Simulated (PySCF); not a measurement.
# CH7Ge2NSi: core binding energies at several levels of theory

Aim: compute the core binding energies of CH7Ge2NSi (`N#[C][GeH2][GeH2][SiH3]`) at several levels, and see how far they spread and what each costs.

Programs: PySCF 2.14.0, with density-fitted response routines of our own. Each step states its level of theory. These are calculated values for one molecule in the gas phase, unless marked as measured. Atoms are numbered from 0 throughout.

### 1 Starting geometry

12 atoms, charge 0, multiplicity 1; geometry from: GFN2-xTB. The atoms were then displaced at random by about 0.01 Å, so the start is not that level's minimum.

Bonds of the start (Å): N0–C1 1.12, C1–Ge2 1.91, Ge2–Ge3 2.36, Ge3–Si4 2.39, Ge2–H5 1.53, Ge2–H6 1.51, Ge3–H7 1.51, Ge3–H8 1.54, Si4–H9 1.44, Si4–H10 1.47, Si4–H11 1.46.

### 2 Geometry optimisation at PBE0-D3(BJ)/def2-SVP

The job: settings as JSON, then the geometry in Å.

```
{"job": {"xc": "PBE0", "basis": "def2-SVP", "d3": "d3bj", "grid": 1, "shake": 0.01, "kind": "geom"}, "charge": 0, "multiplicity": 1}
N      1.423850     3.149820     0.039850
C      1.598540     2.044120    -0.025370
Ge     1.819350     0.145360    -0.106260
Ge    -0.136680    -0.974530     0.591120
Si    -2.204460    -0.348880    -0.424760
H      3.093520    -0.054330     0.711210
H      2.282170    -0.057540    -1.532190
H      0.182950    -2.444530     0.454210
H     -0.167760    -0.834850     2.124070
H     -2.148130    -0.652780    -1.834160
H     -2.412880     1.089600    -0.215140
H     -3.290790    -1.089720     0.208380
```

Started as:

```console
> OMP_NUM_THREADS=1 python probes_run.py task.json out
```

This one command runs all jobs of the session in turn.

The program printed:

```text
step   0  E = -4539.10647404  max force = 0.105385
step   1  E = -4539.11643726  max force = 0.011046
step   2  E = -4539.11688732  max force = 0.002650
step   3  E = -4539.11702271  max force = 0.001771
step   4  E = -4539.11711029  max force = 0.002559
step   5  E = -4539.11715283  max force = 0.001397
step   6  E = -4539.11716268  max force = 0.000278
optimisation converged
```

Run time: 1.8 min. Hardware: 1 thread of AMD EPYC 7R43, shared host; peak memory 0.64 GiB.

The steps of the relaxation:

```csv
step,energy from step 0 (eV),largest force component (eV/Å)
0,0.0000,5.4191
1,-0.2711,0.5680
2,-0.2834,0.1363
3,-0.2870,0.0911
4,-0.2894,0.1316
5,-0.2906,0.0718
6,-0.2909,0.0143
```

Close pairs (by a distance rule), those that changed most:

```csv
bond,before (Å),after (Å),change (Å)
Ge2–Ge3,2.359,2.425,+0.066
Si4–H9,1.443,1.494,+0.051
N0–C1,1.121,1.160,+0.039
Si4–H11,1.459,1.493,+0.034
Ge3–H7,1.511,1.541,+0.030
Si4–H10,1.469,1.492,+0.023
Ge2–H6,1.513,1.536,+0.023
C1–Ge2,1.913,1.932,+0.018
```

The end geometry stands in the next job.

| at the end point | value |
| --- | --- |
| point group (found at 0.08 Å tolerance) | C1 |
| rotational constants (GHz, main isotopes) | 2.059, 0.987, 0.748 |
| dipole moment (D) | 3.78 |

### 3 Core-electron binding energies: SCAN, X2C

The job: settings as JSON, then the geometry in Å.

```
{"job": {"kind": "xps"}, "charge": 0, "multiplicity": 1}
N      1.308496     3.026927    -0.199093
C      1.607507     1.910034    -0.293547
Ge     1.991544     0.021268    -0.422653
Ge     0.015610    -1.094025     0.434152
Si    -1.869514    -0.224435    -0.734581
H      3.279786    -0.207746     0.380248
H      2.234221    -0.249035    -1.914988
H      0.184887    -2.608638     0.206428
H     -0.063962    -0.822195     1.947060
H     -1.705367    -0.537269    -2.186485
H     -1.917893     1.253992    -0.541933
H     -3.130250    -0.846799    -0.231405
```

Level: delta-SCF UKS SCAN, pcX-2 on the ionised atom, pcseg-1 elsewhere, spin-free X2C.

The program printed:

```text
ground state, core basis on atom 0 (N), 166 functions
  cycle   1  E = -4574.97716665  |g| = 4.00e-01
  cycle   2  E = -4574.76981875  |g| = 9.91e-01
  cycle   3  E = -4575.00853886  |g| = 2.01e-01
  cycle   4  E = -4575.01759453  |g| = 3.82e-02
  cycle   5  E = -4575.01804094  |g| = 8.68e-03
  cycle   6  E = -4575.01807455  |g| = 3.16e-03
  cycle   7  E = -4575.01807517  |g| = 7.88e-04
  cycle   8  E = -4575.01807307  |g| = 2.00e-04
  E(ground) = -4575.31369283 Eh
hole in N 1s of atom 0
  cycle   1  E = -4559.42666241  |g| = 1.84e+00
  cycle   2  E = -4555.41377946  |g| = 2.73e+00
  cycle   3  E = -4559.44717894  |g| = 9.36e-01
  cycle   4  E = -4559.87747540  |g| = 8.03e-01
  cycle   5  E = -4560.09629671  |g| = 3.25e-01
  cycle   6  E = -4560.13823453  |g| = 6.88e-02
  cycle   7  E = -4560.14161188  |g| = 2.15e-02
  cycle   8  E = -4560.14207287  |g| = 8.60e-03
  cycle   9  E = -4560.14218813  |g| = 5.39e-03
  cycle  10  E = -4560.14223400  |g| = 2.89e-03
  cycle  11  E = -4560.14224894  |g| = 1.06e-03
  cycle  12  E = -4560.14224981  |g| = 3.03e-04
  E(ion) = -4560.43801872 Eh   <S^2> = 0.8173   hole on atom = 1.000   binding energy = 404.788 eV
ground state, core basis on atom 1 (C), 166 functions
  cycle   1  E = -4575.00892814  |g| = 5.85e-02
  cycle   2  E = -4575.00835727  |g| = 5.43e-02
  cycle   3  E = -4575.00801782  |g| = 6.61e-02
  cycle   4  E = -4575.00901128  |g| = 4.49e-03
  cycle   5  E = -4575.00902037  |g| = 3.40e-04
  E(ground) = -4575.30782890 Eh
hole in C 1s of atom 1
  cycle   1  E = -4563.73625274  |g| = 1.50e+00
  cycle   2  E = -4557.99191153  |g| = 2.68e+00
  cycle   3  E = -4559.88885806  |g| = 1.74e+00
  cycle   4  E = -4563.90223536  |g| = 9.48e-01
  cycle   5  E = -4563.62383039  |g| = 8.14e-01
  cycle   6  E = -4564.28363989  |g| = 1.34e-01
  cycle   7  E = -4564.29182428  |g| = 9.35e-02
  cycle   8  E = -4564.29743122  |g| = 2.88e-02
  cycle   9  E = -4564.29803718  |g| = 9.30e-03
  cycle  10  E = -4564.29817161  |g| = 5.00e-03
  cycle  11  E = -4564.29824470  |g| = 3.44e-03
  cycle  12  E = -4564.29827616  |g| = 1.46e-03
  cycle  13  E = -4564.29828119  |g| = 5.03e-04
  cycle  14  E = -4564.29827978  |g| = 1.88e-04
  E(ion) = -4564.59564546 Eh   <S^2> = 0.8251   hole on atom = 1.000   binding energy = 291.493 eV
ground state, core basis on atom 4 (Si), 177 functions
  cycle   1  E = -4575.09518715  |g| = 2.87e-01
  cycle   2  E = -4575.09468834  |g| = 6.10e-02
  cycle   3  E = -4575.08977294  |g| = 1.55e-01
  cycle   4  E = -4575.09532883  |g| = 1.72e-02
  cycle   5  E = -4575.09537775  |g| = 2.03e-03
  cycle   6  E = -4575.09538099  |g| = 2.28e-04
  E(ground) = -4575.35069127 Eh
hole in Si 1s of atom 4
  cycle   1  E = -4506.15306845  |g| = 4.35e+00
  cycle   2  E = -4506.16069916  |g| = 2.15e+00
  cycle   3  E = -4506.78667073  |g| = 7.60e-01
  cycle   4  E = -4507.16052626  |g| = 3.13e-01
  cycle   5  E = -4507.19429634  |g| = 2.60e-01
  cycle   6  E = -4507.22323258  |g| = 7.79e-02
  cycle   7  E = -4507.22606354  |g| = 2.05e-02
  cycle   8  E = -4507.22634319  |g| = 4.46e-03
  cycle   9  E = -4507.22635595  |g| = 1.55e-03
  cycle  10  E = -4507.22635789  |g| = 3.38e-04
  E(ion) = -4507.48946487 Eh   <S^2> = 0.7525   hole on atom = 1.000   binding energy = 1846.598 eV
hole in Si 2p of atom 4
  cycle   1  E = -4570.81107813  |g| = 1.23e+00
  cycle   2  E = -4570.61214571  |g| = 1.12e+00
  cycle   3  E = -4571.09849108  |g| = 2.44e-01
  cycle   4  E = -4571.14016971  |g| = 1.19e-01
  cycle   5  E = -4571.14088176  |g| = 1.24e-01
  cycle   6  E = -4571.14817739  |g| = 1.70e-02
  cycle   7  E = -4571.14833720  |g| = 4.34e-03
  cycle   8  E = -4571.14834815  |g| = 1.22e-03
  cycle   9  E = -4571.14834847  |g| = 3.20e-04
  E(ion) = -4571.41515593 Eh   <S^2> = 0.7529   hole on atom = 1.002   binding energy = 107.091 eV
  2p3/2 = 106.874 eV   2p1/2 = 107.496 eV
```

Wall time 30 s (1 thread of AMD EPYC 7R43, shared host); peak memory 0.64 GiB.

The holes in one table. −ε is the ground-state orbital energy:

```
       hole  stands for                environment  ΔSCF (eV; 2p as the shell's mean)  −ε (eV)   ⟨S²⟩
  N1s on N0          N0           nitrile nitrogen                             404.79    386.1  0.817
  C1s on C1          C1             nitrile carbon                             291.49    274.4  0.825
Si1s on Si4         Si4  silicon bonded to Ge, 3 H                            1846.60   1793.8  0.753
Si2p on Si4         Si4  silicon bonded to Ge, 3 H                             107.08     96.6  0.753
```

With the spin-orbit splitting: Si4 2p3/2 106.87, 2p1/2 107.50 eV. The table gives each 2p level as the mean over the whole 2p shell (two parts 2p3/2, one part 2p1/2), which differs a little from the single hole in the log.

### 4 X-ray photoelectron lines: B3LYP, X2C

The job, as its differences from that of step 3:

```diff
@@ -1,2 +1,2 @@
-{"job": {"kind": "xps"}, "charge": 0, "multiplicity": 1}
+{"job": {"kind": "xps", "xc": "B3LYP"}, "charge": 0, "multiplicity": 1}
 N      1.308496     3.026927    -0.199093
```

With the program's defaults for keys left out, this is: delta-SCF UKS B3LYP, pcX-2 on the ionised atom, pcseg-1 elsewhere, spin-free X2C.

The program printed:

```text
ground state, core basis on atom 0 (N), 166 functions
  cycle   1  E = -4575.21395418  |g| = 4.22e-01
  cycle   2  E = -4575.02136885  |g| = 9.97e-01
  cycle   3  E = -4575.25756153  |g| = 1.04e-01
  cycle   4  E = -4575.26000916  |g| = 3.32e-02
  cycle   5  E = -4575.26031529  |g| = 3.98e-03
  cycle   6  E = -4575.26031886  |g| = 9.97e-04
  cycle   7  E = -4575.26032203  |g| = 1.94e-04
  E(ground) = -4575.26722270 Eh
hole in N 1s of atom 0
  cycle   1  E = -4559.67762456  |g| = 1.85e+00
  cycle   2  E = -4556.14642685  |g| = 2.73e+00
  cycle   3  E = -4559.88515063  |g| = 7.99e-01
  cycle   4  E = -4560.20315249  |g| = 6.62e-01
  cycle   5  E = -4560.35887005  |g| = 2.41e-01
  cycle   6  E = -4560.38051044  |g| = 4.28e-02
  cycle   7  E = -4560.38174715  |g| = 1.22e-02
  cycle   8  E = -4560.38187398  |g| = 3.45e-03
  cycle   9  E = -4560.38189382  |g| = 1.80e-03
  cycle  10  E = -4560.38189878  |g| = 9.42e-04
  cycle  11  E = -4560.38190308  |g| = 3.05e-04
  E(ion) = -4560.38876188 Eh   <S^2> = 0.7771   hole on atom = 1.000   binding energy = 404.864 eV
ground state, core basis on atom 1 (C), 166 functions
  cycle   1  E = -4575.25311136  |g| = 5.41e-02
  cycle   2  E = -4575.25143099  |g| = 9.48e-02
  cycle   3  E = -4575.25326571  |g| = 2.41e-02
  cycle   4  E = -4575.25339258  |g| = 3.14e-03
  cycle   5  E = -4575.25339321  |g| = 1.48e-04
  E(ground) = -4575.26032008 Eh
hole in C 1s of atom 1
  cycle   1  E = -4563.98436760  |g| = 1.51e+00
  cycle   2  E = -4558.54350545  |g| = 2.71e+00
  cycle   3  E = -4563.82071062  |g| = 1.01e+00
  cycle   4  E = -4564.28129710  |g| = 7.76e-01
  cycle   5  E = -4564.51816217  |g| = 1.97e-01
  cycle   6  E = -4564.53448297  |g| = 4.95e-02
  cycle   7  E = -4564.53614168  |g| = 1.11e-02
  cycle   8  E = -4564.53630249  |g| = 4.05e-03
  cycle   9  E = -4564.53634240  |g| = 2.66e-03
  cycle  10  E = -4564.53637219  |g| = 1.45e-03
  cycle  11  E = -4564.53637872  |g| = 5.71e-04
  cycle  12  E = -4564.53637900  |g| = 1.65e-04
  E(ion) = -4564.54322432 Eh   <S^2> = 0.7831   hole on atom = 1.000   binding energy = 291.627 eV
ground state, core basis on atom 4 (Si), 177 functions
  cycle   1  E = -4575.31125138  |g| = 1.64e-01
  cycle   2  E = -4575.31111944  |g| = 4.65e-02
  cycle   3  E = -4575.31018902  |g| = 7.62e-02
  cycle   4  E = -4575.31140351  |g| = 1.61e-02
  cycle   5  E = -4575.31145633  |g| = 1.19e-03
  cycle   6  E = -4575.31145587  |g| = 9.85e-05
  E(ground) = -4575.31847615 Eh
hole in Si 1s of atom 4
  cycle   1  E = -4506.40735112  |g| = 4.39e+00
  cycle   2  E = -4506.69284733  |g| = 2.02e+00
  cycle   3  E = -4507.28096645  |g| = 5.91e-01
  cycle   4  E = -4507.46743577  |g| = 2.21e-01
  cycle   5  E = -4507.49616445  |g| = 1.05e-01
  cycle   6  E = -4507.50036511  |g| = 3.95e-02
  cycle   7  E = -4507.50107009  |g| = 7.19e-03
  cycle   8  E = -4507.50110310  |g| = 1.03e-03
  cycle   9  E = -4507.50110578  |g| = 2.51e-04
  E(ion) = -4507.50813704 Eh   <S^2> = 0.7519   hole on atom = 1.000   binding energy = 1845.213 eV
hole in Si 2p of atom 4
  cycle   1  E = -4571.03490263  |g| = 1.22e+00
  cycle   2  E = -4570.99854549  |g| = 1.01e+00
  cycle   3  E = -4571.35820465  |g| = 1.58e-01
  cycle   4  E = -4571.37453249  |g| = 7.58e-02
  cycle   5  E = -4571.37604281  |g| = 6.41e-02
  cycle   6  E = -4571.37788953  |g| = 7.24e-03
  cycle   7  E = -4571.37791796  |g| = 1.15e-03
  cycle   8  E = -4571.37792100  |g| = 4.71e-04
  E(ion) = -4571.38495293 Eh   <S^2> = 0.7531   hole on atom = 1.002   binding energy = 107.037 eV
  2p3/2 = 106.809 eV   2p1/2 = 107.428 eV
```

Wall time 60 s (1 thread of AMD EPYC 7R43, shared host); peak memory 0.77 GiB.

The holes in one table. −ε is the ground-state orbital energy:

```
       hole  stands for                environment  ΔSCF (eV; 2p as the shell's mean)  −ε (eV)   ⟨S²⟩
  N1s on N0          N0           nitrile nitrogen                             404.86    389.9  0.777
  C1s on C1          C1             nitrile carbon                             291.63    277.7  0.783
Si1s on Si4         Si4  silicon bonded to Ge, 3 H                            1845.21   1803.3  0.752
Si2p on Si4         Si4  silicon bonded to Ge, 3 H                             107.02     99.3  0.753
```

With the spin-orbit splitting: Si4 2p3/2 106.81, 2p1/2 107.43 eV. The table gives each 2p level as the mean over the whole 2p shell (two parts 2p3/2, one part 2p1/2), which differs a little from the single hole in the log.

### 5 Core holes by ΔSCF: PBE0, X2C

The job, as its differences from that of step 4:

```diff
@@ -1,2 +1,2 @@
-{"job": {"kind": "xps", "xc": "B3LYP"}, "charge": 0, "multiplicity": 1}
+{"job": {"kind": "xps", "xc": "PBE0"}, "charge": 0, "multiplicity": 1}
 N      1.308496     3.026927    -0.199093
```

With the program's defaults for keys left out, this is: delta-SCF UKS PBE0, pcX-2 on the ionised atom, pcseg-1 elsewhere, spin-free X2C.

The program printed:

```text
ground state, core basis on atom 0 (N), 166 functions
  cycle   1  E = -4574.32181846  |g| = 3.92e-01
  cycle   2  E = -4574.17970146  |g| = 8.79e-01
  cycle   3  E = -4574.36135605  |g| = 7.84e-02
  cycle   4  E = -4574.36277478  |g| = 2.95e-02
  cycle   5  E = -4574.36301819  |g| = 3.01e-03
  cycle   6  E = -4574.36301722  |g| = 7.63e-04
  cycle   7  E = -4574.36301932  |g| = 1.66e-04
  E(ground) = -4574.36848706 Eh
hole in N 1s of atom 0
  cycle   1  E = -4558.79670470  |g| = 1.85e+00
  cycle   2  E = -4555.64770967  |g| = 2.61e+00
  cycle   3  E = -4559.07362478  |g| = 7.41e-01
  cycle   4  E = -4559.37181144  |g| = 5.61e-01
  cycle   5  E = -4559.48411615  |g| = 2.20e-01
  cycle   6  E = -4559.50189513  |g| = 3.56e-02
  cycle   7  E = -4559.50276301  |g| = 1.12e-02
  cycle   8  E = -4559.50289102  |g| = 3.80e-03
  cycle   9  E = -4559.50291914  |g| = 2.18e-03
  cycle  10  E = -4559.50293187  |g| = 1.05e-03
  cycle  11  E = -4559.50293319  |g| = 2.89e-04
  E(ion) = -4559.50837707 Eh   <S^2> = 0.7869   hole on atom = 1.000   binding energy = 404.364 eV
ground state, core basis on atom 1 (C), 166 functions
  cycle   1  E = -4574.35598403  |g| = 6.94e-02
  cycle   2  E = -4574.35428086  |g| = 9.68e-02
  cycle   3  E = -4574.35602715  |g| = 3.70e-02
  cycle   4  E = -4574.35632333  |g| = 1.03e-03
  cycle   5  E = -4574.35632617  |g| = 1.07e-04
  E(ground) = -4574.36182421 Eh
hole in C 1s of atom 1
  cycle   1  E = -4563.10597870  |g| = 1.51e+00
  cycle   2  E = -4558.28983968  |g| = 2.66e+00
  cycle   3  E = -4563.09525559  |g| = 9.04e-01
  cycle   4  E = -4563.42818931  |g| = 7.46e-01
  cycle   5  E = -4563.64655854  |g| = 1.57e-01
  cycle   6  E = -4563.65742322  |g| = 4.06e-02
  cycle   7  E = -4563.65858616  |g| = 1.02e-02
  cycle   8  E = -4563.65877094  |g| = 5.25e-03
  cycle   9  E = -4563.65886294  |g| = 3.41e-03
  cycle  10  E = -4563.65892018  |g| = 1.51e-03
  cycle  11  E = -4563.65892637  |g| = 5.59e-04
  cycle  12  E = -4563.65892646  |g| = 1.65e-04
  E(ion) = -4563.66435547 Eh   <S^2> = 0.8011   hole on atom = 1.000   binding energy = 291.093 eV
ground state, core basis on atom 4 (Si), 177 functions
  cycle   1  E = -4574.41319210  |g| = 2.08e-01
  cycle   2  E = -4574.41302926  |g| = 4.14e-02
  cycle   3  E = -4574.41196595  |g| = 7.96e-02
  cycle   4  E = -4574.41333605  |g| = 1.03e-02
  cycle   5  E = -4574.41335599  |g| = 8.95e-04
  cycle   6  E = -4574.41335552  |g| = 9.81e-05
  E(ground) = -4574.41891022 Eh
hole in Si 1s of atom 4
  cycle   1  E = -4505.54022093  |g| = 4.38e+00
  cycle   2  E = -4505.96607521  |g| = 1.88e+00
  cycle   3  E = -4506.48095653  |g| = 5.01e-01
  cycle   4  E = -4506.61196540  |g| = 1.77e-01
  cycle   5  E = -4506.63080112  |g| = 7.72e-02
  cycle   6  E = -4506.63311319  |g| = 2.71e-02
  cycle   7  E = -4506.63344778  |g| = 4.80e-03
  cycle   8  E = -4506.63346373  |g| = 7.09e-04
  cycle   9  E = -4506.63346502  |g| = 2.26e-04
  E(ion) = -4506.63903634 Eh   <S^2> = 0.7520   hole on atom = 1.000   binding energy = 1844.384 eV
hole in Si 2p of atom 4
  cycle   1  E = -4570.14965086  |g| = 1.22e+00
  cycle   2  E = -4570.18200904  |g| = 9.25e-01
  cycle   3  E = -4570.47709439  |g| = 1.36e-01
  cycle   4  E = -4570.48916807  |g| = 6.29e-02
  cycle   5  E = -4570.49035309  |g| = 5.01e-02
  cycle   6  E = -4570.49148374  |g| = 5.69e-03
  cycle   7  E = -4570.49149805  |g| = 1.05e-03
  cycle   8  E = -4570.49150244  |g| = 4.41e-04
  E(ion) = -4570.49707318 Eh   <S^2> = 0.7538   hole on atom = 1.002   binding energy = 106.719 eV
  2p3/2 = 106.493 eV   2p1/2 = 107.109 eV
```

Wall time 81 s (1 thread of AMD EPYC 7R43, shared host); peak memory 0.77 GiB.

The holes in one table. −ε is the ground-state orbital energy:

| hole | stands for | environment | ΔSCF (eV; 2p as the shell's mean) | −ε (eV) | ⟨S²⟩ |
| --- | --- | --- | --- | --- | --- |
| N1s on N0 | N0 | nitrile nitrogen | 404.36 | 391.7 | 0.787 |
| C1s on C1 | C1 | nitrile carbon | 291.09 | 279.1 | 0.801 |
| Si1s on Si4 | Si4 | silicon bonded to Ge, 3 H | 1844.38 | 1807.1 | 0.752 |
| Si2p on Si4 | Si4 | silicon bonded to Ge, 3 H | 106.70 | 100.0 | 0.754 |

With the spin-orbit splitting: Si4 2p3/2 106.49, 2p1/2 107.11 eV. The table gives each 2p level as the mean over the whole 2p shell (two parts 2p3/2, one part 2p1/2), which differs a little from the single hole in the log.

### 6 Core holes by ΔSCF: PBE, X2C

The job, as its differences from that of step 5:

```diff
@@ -1,2 +1,2 @@
-{"job": {"kind": "xps", "xc": "PBE0"}, "charge": 0, "multiplicity": 1}
+{"job": {"kind": "xps", "xc": "PBE"}, "charge": 0, "multiplicity": 1}
 N      1.308496     3.026927    -0.199093
```

With the program's defaults for keys left out, this is: delta-SCF UKS PBE, pcX-2 on the ionised atom, pcseg-1 elsewhere, spin-free X2C.

The program printed:

```text
ground state, core basis on atom 0 (N), 166 functions
  cycle   1  E = -4574.19842974  |g| = 4.24e-01
  cycle   2  E = -4573.90080596  |g| = 1.16e+00
  cycle   3  E = -4574.23070438  |g| = 2.37e-01
  cycle   4  E = -4574.24288874  |g| = 5.15e-02
  cycle   5  E = -4574.24373343  |g| = 1.07e-02
  cycle   6  E = -4574.24378059  |g| = 3.59e-03
  cycle   7  E = -4574.24378765  |g| = 5.47e-04
  cycle   8  E = -4574.24378789  |g| = 1.54e-04
  E(ground) = -4574.25139239 Eh
hole in N 1s of atom 0
  cycle   1  E = -4558.69369442  |g| = 1.86e+00
  cycle   2  E = -4554.15001784  |g| = 2.91e+00
  cycle   3  E = -4558.60669462  |g| = 9.96e-01
  cycle   4  E = -4559.00133363  |g| = 9.95e-01
  cycle   5  E = -4559.34027396  |g| = 3.50e-01
  cycle   6  E = -4559.39541292  |g| = 8.35e-02
  cycle   7  E = -4559.40013173  |g| = 2.60e-02
  cycle   8  E = -4559.40062800  |g| = 6.61e-03
  cycle   9  E = -4559.40066376  |g| = 1.85e-03
  cycle  10  E = -4559.40066689  |g| = 6.89e-04
  cycle  11  E = -4559.40066790  |g| = 3.73e-04
  E(ion) = -4559.40823709 Eh   <S^2> = 0.7740   hole on atom = 1.000   binding energy = 403.903 eV
ground state, core basis on atom 1 (C), 166 functions
  cycle   1  E = -4574.23604051  |g| = 8.61e-02
  cycle   2  E = -4574.22985452  |g| = 1.74e-01
  cycle   3  E = -4574.23572458  |g| = 6.12e-02
  cycle   4  E = -4574.23654662  |g| = 6.53e-03
  cycle   5  E = -4574.23655581  |g| = 4.25e-04
  E(ground) = -4574.24420783 Eh
hole in C 1s of atom 1
  cycle   1  E = -4563.00129927  |g| = 1.52e+00
  cycle   2  E = -4556.77970833  |g| = 2.87e+00
  cycle   3  E = -4559.05995435  |g| = 1.76e+00
  cycle   4  E = -4562.98789666  |g| = 1.14e+00
  cycle   5  E = -4561.36322307  |g| = 1.48e+00
  cycle   6  E = -4563.54936141  |g| = 1.20e-01
  cycle   7  E = -4563.55142147  |g| = 9.15e-02
  cycle   8  E = -4563.55736266  |g| = 2.71e-02
  cycle   9  E = -4563.55783284  |g| = 1.53e-02
  cycle  10  E = -4563.55795698  |g| = 5.45e-03
  cycle  11  E = -4563.55797328  |g| = 1.11e-03
  cycle  12  E = -4563.55797427  |g| = 6.16e-04
  cycle  13  E = -4563.55797346  |g| = 2.47e-04
  E(ion) = -4563.56552797 Eh   <S^2> = 0.7771   hole on atom = 1.000   binding energy = 290.582 eV
ground state, core basis on atom 4 (Si), 177 functions
  cycle   1  E = -4574.29460496  |g| = 2.66e-01
  cycle   2  E = -4574.29393047  |g| = 6.88e-02
  cycle   3  E = -4574.28694053  |g| = 1.88e-01
  cycle   4  E = -4574.29471775  |g| = 2.30e-02
  cycle   5  E = -4574.29481252  |g| = 3.02e-03
  cycle   6  E = -4574.29482151  |g| = 3.22e-04
  E(ground) = -4574.30254345 Eh
hole in Si 1s of atom 4
  cycle   1  E = -4505.45450094  |g| = 4.42e+00
  cycle   2  E = -4502.11599881  |g| = 3.07e+00
  cycle   3  E = -4490.57205075  |g| = 3.29e+00
  cycle   4  E = -4506.07254478  |g| = 9.07e-01
  cycle   5  E = -4505.49018088  |g| = 1.45e+00
  cycle   6  E = -4506.51490097  |g| = 2.66e-01
  cycle   7  E = -4506.54834908  |g| = 1.03e-01
  cycle   8  E = -4506.55595436  |g| = 3.03e-02
  cycle   9  E = -4506.55648770  |g| = 1.25e-02
  cycle  10  E = -4506.55659034  |g| = 2.56e-03
  cycle  11  E = -4506.55659618  |g| = 7.47e-04
  cycle  12  E = -4506.55659533  |g| = 2.68e-04
  E(ion) = -4506.56434079 Eh   <S^2> = 0.7515   hole on atom = 1.000   binding energy = 1843.250 eV
hole in Si 2p of atom 4
  cycle   1  E = -4570.03982756  |g| = 1.23e+00
  cycle   2  E = -4569.59033748  |g| = 1.33e+00
  cycle   3  E = -4570.30643426  |g| = 3.04e-01
  cycle   4  E = -4570.36569186  |g| = 1.91e-01
  cycle   5  E = -4570.36503653  |g| = 2.03e-01
  cycle   6  E = -4570.38452906  |g| = 2.01e-02
  cycle   7  E = -4570.38477974  |g| = 3.70e-03
  cycle   8  E = -4570.38478968  |g| = 1.38e-03
  cycle   9  E = -4570.38479381  |g| = 2.92e-04
  E(ion) = -4570.39253446 Eh   <S^2> = 0.7523   hole on atom = 1.002   binding energy = 106.397 eV
  2p3/2 = 106.164 eV   2p1/2 = 106.787 eV
```

It took 28 s on 1 thread of AMD EPYC 7R43, shared host; peak memory 0.66 GiB.

The holes in one table. −ε is the ground-state orbital energy:

| hole | stands for | environment | ΔSCF (eV; 2p as the shell's mean) | −ε (eV) | ⟨S²⟩ |
| --- | --- | --- | --- | --- | --- |
| N1s on N0 | N0 | nitrile nitrogen | 403.90 | 380.7 | 0.774 |
| C1s on C1 | C1 | nitrile carbon | 290.58 | 269.8 | 0.777 |
| Si1s on Si4 | Si4 | silicon bonded to Ge, 3 H | 1843.25 | 1783.9 | 0.752 |
| Si2p on Si4 | Si4 | silicon bonded to Ge, 3 H | 106.37 | 94.5 | 0.752 |

With the spin-orbit splitting: Si4 2p3/2 106.16, 2p1/2 106.79 eV. The table gives each 2p level as the mean over the whole 2p shell (two parts 2p3/2, one part 2p1/2), which differs a little from the single hole in the log.

(Continued in part 2 of 2.)
